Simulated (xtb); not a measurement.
**GFN1-xTB run of C2H5NO (N-methylformamide)**

Aim: the electronic atomisation energy of C2H5NO (N-methylformamide) at GFN1-xTB, from 5 runs. 

Program for the calculation: xtb 6.7.1.

1 further run of the same task is left out (set aside as unsound or not needed).

## (1) Starting point

The species is C2H5NO (9 atoms), meant as a singlet with charge 0. As SMILES, `CNC=O`. The shape is that of a PBE0-D4/def2-TZVP optimisation. This is one conformer, not always the lowest.

Bond lengths: C1–N2 1.441 Å, N2–C3 1.351 Å, C3–O4 1.209 Å, C1–H5 1.093 Å, C1–H6 1.093 Å, C1–H7 1.089 Å, N2–H8 1.005 Å, C3–H9 1.106 Å. Some angles: C1–N2–C3 122.9°, N2–C3–O4 125.5°, C1–N2–H8 119.4°, C3–N2–H8 117.6°, N2–C1–H5 111.3°, N2–C1–H6 111.3°, N2–C1–H7 107.5°, N2–C3–H9 112.0°, O4–C3–H9 122.5°, H5–C1–H6 108.9°.

## (2) Energy and forces at GFN1-xTB

xcontrol reads:

```
$chrg 0
$spin 0
$end
```

struc.xyz reads:

```xyz
9

C     -0.32000000     0.59590000    -0.88240000
N     -0.33870000    -0.40450000     0.15430000
C      0.65730000    -0.54690000     1.05520000
O      1.66090000     0.12580000     1.10370000
H     -0.36180000     0.13940000    -1.87440000
H     -1.15550000     1.29280000    -0.77780000
H      0.61310000     1.14890000    -0.78790000
H     -1.12320000    -1.02890000     0.22380000
H      0.45650000    -1.36870000     1.76830000
```

Command:

```bash
$ xtb --grad --gfn 1 --input xcontrol -P 1 -- struc.xyz > run.log
```

Log:

```text
* xtb version 6.7.1
[...]
          :  # basis functions                  26          :
[...]
          :  # electrons                        24          :
[...]
          :  Hamiltonian                  GFN1-xTB          :
[...]
          :  net charge                          0          :
          :  unpaired electrons                  0          :
[...]
   *** convergence criteria satisfied after 10 iterations ***
[...]
         ::                     SUMMARY                     ::
         :::::::::::::::::::::::::::::::::::::::::::::::::::::
         :: total energy             -14.813932044884 Eh    ::
         :: gradient norm              0.014070476315 Eh/a0 ::
         :: HOMO-LUMO gap              5.446612029655 eV    ::
         ::.................................................::
         :: SCC energy               -14.967713914723 Eh    ::
         :: -> electrostatic           0.069098723462 Eh    ::
         :: repulsion energy           0.155918427310 Eh    ::
         :: dispersion energy         -0.002136557471 Eh    ::
         :: halogen bond corr.         0.000000000000 Eh    ::
         :: add. restraining           0.000000000000 Eh    ::
         :: total charge               0.000000000000 e     ::
         :::::::::::::::::::::::::::::::::::::::::::::::::::::
[...]
        12        2.0000           -0.4396757             -11.9642 (HOMO)
        13                         -0.2395164              -6.5176 (LUMO)
[...]
          | TOTAL ENERGY              -14.813932044884 Eh   |
          | GRADIENT NORM               0.014070476315 Eh/α |
          | HOMO-LUMO GAP               5.446612029655 eV   |
           -------------------------------------------------
[...]
```

Standard error:

```text
normal termination of xtb
```

Wall time 0.035 s (1 thread of Intel Xeon Platinum 8375C at 2.90GHz (Ice Lake), shared host).

## (3) The C atom: the energy at GFN1-xTB

start.xyz reads:

```xyz
1

C      0.00000000     0.00000000     0.00000000
```

Command:

```bash
$ xtb start.xyz --uhf 2 --sp --gfn 1 -P 1 > run.log
```

Log:

```text
* xtb version 6.7.1
[...]
          :  # basis functions                   4          :
[...]
          :  # electrons                         4          :
[...]
          :  Hamiltonian                  GFN1-xTB          :
[...]
          :  net charge                          0          :
          :  unpaired electrons                  2          :
[...]
   *** convergence criteria satisfied after 3 iterations ***
[...]
         ::                     SUMMARY                     ::
         :::::::::::::::::::::::::::::::::::::::::::::::::::::
         :: total energy              -1.739321808014 Eh    ::
         :: gradient norm              0.000000000000 Eh/a0 ::
         :: HOMO-LUMO gap              0.000000000000 eV    ::
         ::.................................................::
         :: SCC energy                -1.739321808014 Eh    ::
         :: -> electrostatic           0.000000000000 Eh    ::
         :: repulsion energy           0.000000000000 Eh    ::
         :: dispersion energy          0.000000000000 Eh    ::
         :: halogen bond corr.         0.000000000000 Eh    ::
         :: add. restraining           0.000000000000 Eh    ::
         :: total charge               0.000000000000 e     ::
         :::::::::::::::::::::::::::::::::::::::::::::::::::::
[...]
         3        0.6667           -0.3694331             -10.0528 (HOMO)
         4        0.6667           -0.3694331             -10.0528 (LUMO)
[...]
          | TOTAL ENERGY               -1.739321808014 Eh   |
          | GRADIENT NORM               0.000000000000 Eh/α |
          | HOMO-LUMO GAP               0.000000000000 eV   |
           -------------------------------------------------
[...]
```

Standard error:

```text
normal termination of xtb
```

It took 0.03 s on 1 thread of Intel Xeon Platinum 8375C at 2.90GHz (Ice Lake), shared host.

## (4) The H atom: the energy at GFN1-xTB

geom.xyz reads:

```xyz
1
H
H      0.00000000     0.00000000     0.00000000
```

Run the same way, it converges to -0.40143 Eh (log not shown).

## (5) The N atom: the energy at GFN1-xTB

coord reads:

```
$coord angs
     0.0000000     0.0000000     0.0000000  N
$end
```

Run the same way, it converges to -2.89526 Eh (log not shown).

## (6) The O atom: a single-point energy at GFN1-xTB

coord reads:

```
$coord angs
     0.0000000     0.0000000     0.0000000  O
$end
```

Command:

```bash
$ xtb coord --gfn 1 -u 2 --scc > out.txt 2> xtb.err
```

Log:

```text
* xtb version 6.7.1
[...]
          :  # basis functions                   4          :
[...]
          :  # electrons                         6          :
[...]
          :  Hamiltonian                  GFN1-xTB          :
[...]
          :  net charge                          0          :
          :  unpaired electrons                  2          :
[...]
   *** convergence criteria satisfied after 3 iterations ***
[...]
         ::                     SUMMARY                     ::
         :::::::::::::::::::::::::::::::::::::::::::::::::::::
         :: total energy              -4.350838196078 Eh    ::
         :: gradient norm              0.000000000000 Eh/a0 ::
         :: HOMO-LUMO gap              0.000000000000 eV    ::
         ::.................................................::
         :: SCC energy                -4.350838196078 Eh    ::
         :: -> electrostatic           0.000000000000 Eh    ::
         :: repulsion energy           0.000000000000 Eh    ::
         :: dispersion energy          0.000000000000 Eh    ::
         :: halogen bond corr.         0.000000000000 Eh    ::
         :: add. restraining           0.000000000000 Eh    ::
         :: total charge              -0.000000000000 e     ::
         :::::::::::::::::::::::::::::::::::::::::::::::::::::
[...]
         4        1.3333           -0.6573188             -17.8866 (HOMO)
      -------------------------------------------------------------
[...]
          | TOTAL ENERGY               -4.350838196078 Eh   |
          | GRADIENT NORM               0.000000000000 Eh/α |
          | HOMO-LUMO GAP              17.886554000000 eV   |
           -------------------------------------------------
[...]
```

Standard error:

```text
normal termination of xtb
```

Wall time 0.026 s (1 thread of Intel Xeon Platinum 8375C at 2.90GHz (Ice Lake), shared host).

## (7) Summary of results

Level: GFN1-xTB.

| quantity | value |
| --- | --- |
| molecule: total energy | -14.81393 Eh |
| molecule: dipole moment | 5.25 D |
| molecule: HOMO energy | -11.96 eV |
| molecule: LUMO energy | -6.52 eV |
| molecule: HOMO–LUMO gap | 5.45 eV |
| molecule: dispersion energy | -5.61 kJ/mol |
| molecule: largest force on an atom | 0.492 eV/Å |
| C atom: total energy | -1.73932 Eh |
| C atom: dipole moment | 0.00 D |
| C atom: HOMO energy (partly filled) | -10.05 eV |
| C atom: LUMO energy | -10.05 eV |
| H atom: total energy | -0.40143 Eh |
| H atom: dipole moment | 0.00 D |
| H atom: HOMO energy (partly filled) | -10.92 eV |
| N atom: total energy | -2.89526 Eh |
| N atom: dipole moment | 0.00 D |
| N atom: HOMO energy (partly filled) | -12.89 eV |
| O atom: total energy | -4.35084 Eh |
| O atom: dipole moment | 0.00 D |
| O atom: HOMO energy (partly filled) | -17.89 eV |
| electronic atomisation energy | 56.655 eV |

**Reading.** The method runs without spin polarisation, so open shells lack the exchange term that lowers high spin: such energies come out too high. The largest force (molecule) is 0.49 eV/Å: the shape isn't a stationary point for this species at this level. Taking the molecule apart into free atoms costs 56.66 eV (5466 kJ/mol), before zero-point energy and without spin-orbit coupling. Tight-binding and semi-empirical models aren't fitted to free atoms, so this value can be far from the true one. Mulliken charges (molecule) run from -0.54 on O4 to +0.46 on C3.
